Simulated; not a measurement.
# BP: the cost of one run

Program: an electronic-structure code. Level of theory: DFT PBE, scalar-relativistic, plane waves, PAW. These are calculated values, not measurements.

### Step 1. The system as given

The structure is tetragonal, space group P4/mmm (No. 123). The conventional cell has a = 2.760 Å, b = 2.760 Å, c = 3.609 Å, α = 90.00°, β = 90.00°, γ = 90.00°. B (site symmetry 4/mmm) is surrounded by 8 P at 2.66 Å and 4 B at 2.76 Å. P (site symmetry 4/mmm) is surrounded by 8 B at 2.66 Å and 4 P at 2.76 Å.

Structure file:

```cif
data_structure
_symmetry_space_group_name_H-M 'P 1'
_symmetry_Int_Tables_number 1
_cell_length_a 2.7597
_cell_length_b 2.7597
_cell_length_c 3.6089
_cell_angle_alpha 90.000
_cell_angle_beta 90.000
_cell_angle_gamma 90.000
_cell_volume 27.48
loop_
_atom_site_label
_atom_site_type_symbol
_atom_site_fract_x
_atom_site_fract_y
_atom_site_fract_z
_atom_site_occupancy
B1 B 0.50000 0.50000 0.50000 1
P1 P 0.00000 0.00000 0.00000 1
```

Recipe of the guess: species swapped into a database cell of VRh (P4/mmm, No. 123), with B on the V sites and P on the Rh sites. The dimensions are guesses.

### Step 2. A first look at the guess

input.yaml

```yaml
crystal:
  lattice:
    - [2.7596514, 0.0, 0.0]
    - [0.0, 2.7596514, 0.0]
    - [0.0, 0.0, 3.60892928]
  atoms:
    - { symbol: B, position: [0.5, 0.5, 0.5] }
    - { symbol: P, position: [0.0, 0.0, 0.0] }
basis:
  ecutwfc: 420
kpoints:
  mp_grid: { grid: [6, 6, 6] }
hamiltonian:
  xc: pbe
scf:
  occupations: { method: gaussian, width: 0.1 }
  lower_state_search: "off"
output:
  forces: true
  stress: true
  eigenvalues: true
```

Started as:

```console
> dft run input.yaml --threads 1 --pin off --max-ram 2048MiB --backend cpu --events-out ev --progress --plain --runs-dir out
```

What time and memory should one allow on 1 thread of Intel Xeon Platinum 8259CL at 2.50GHz (Skylake/Cascade Lake), shared host?

About 1.3 s, with a peak of 0.33 GiB.
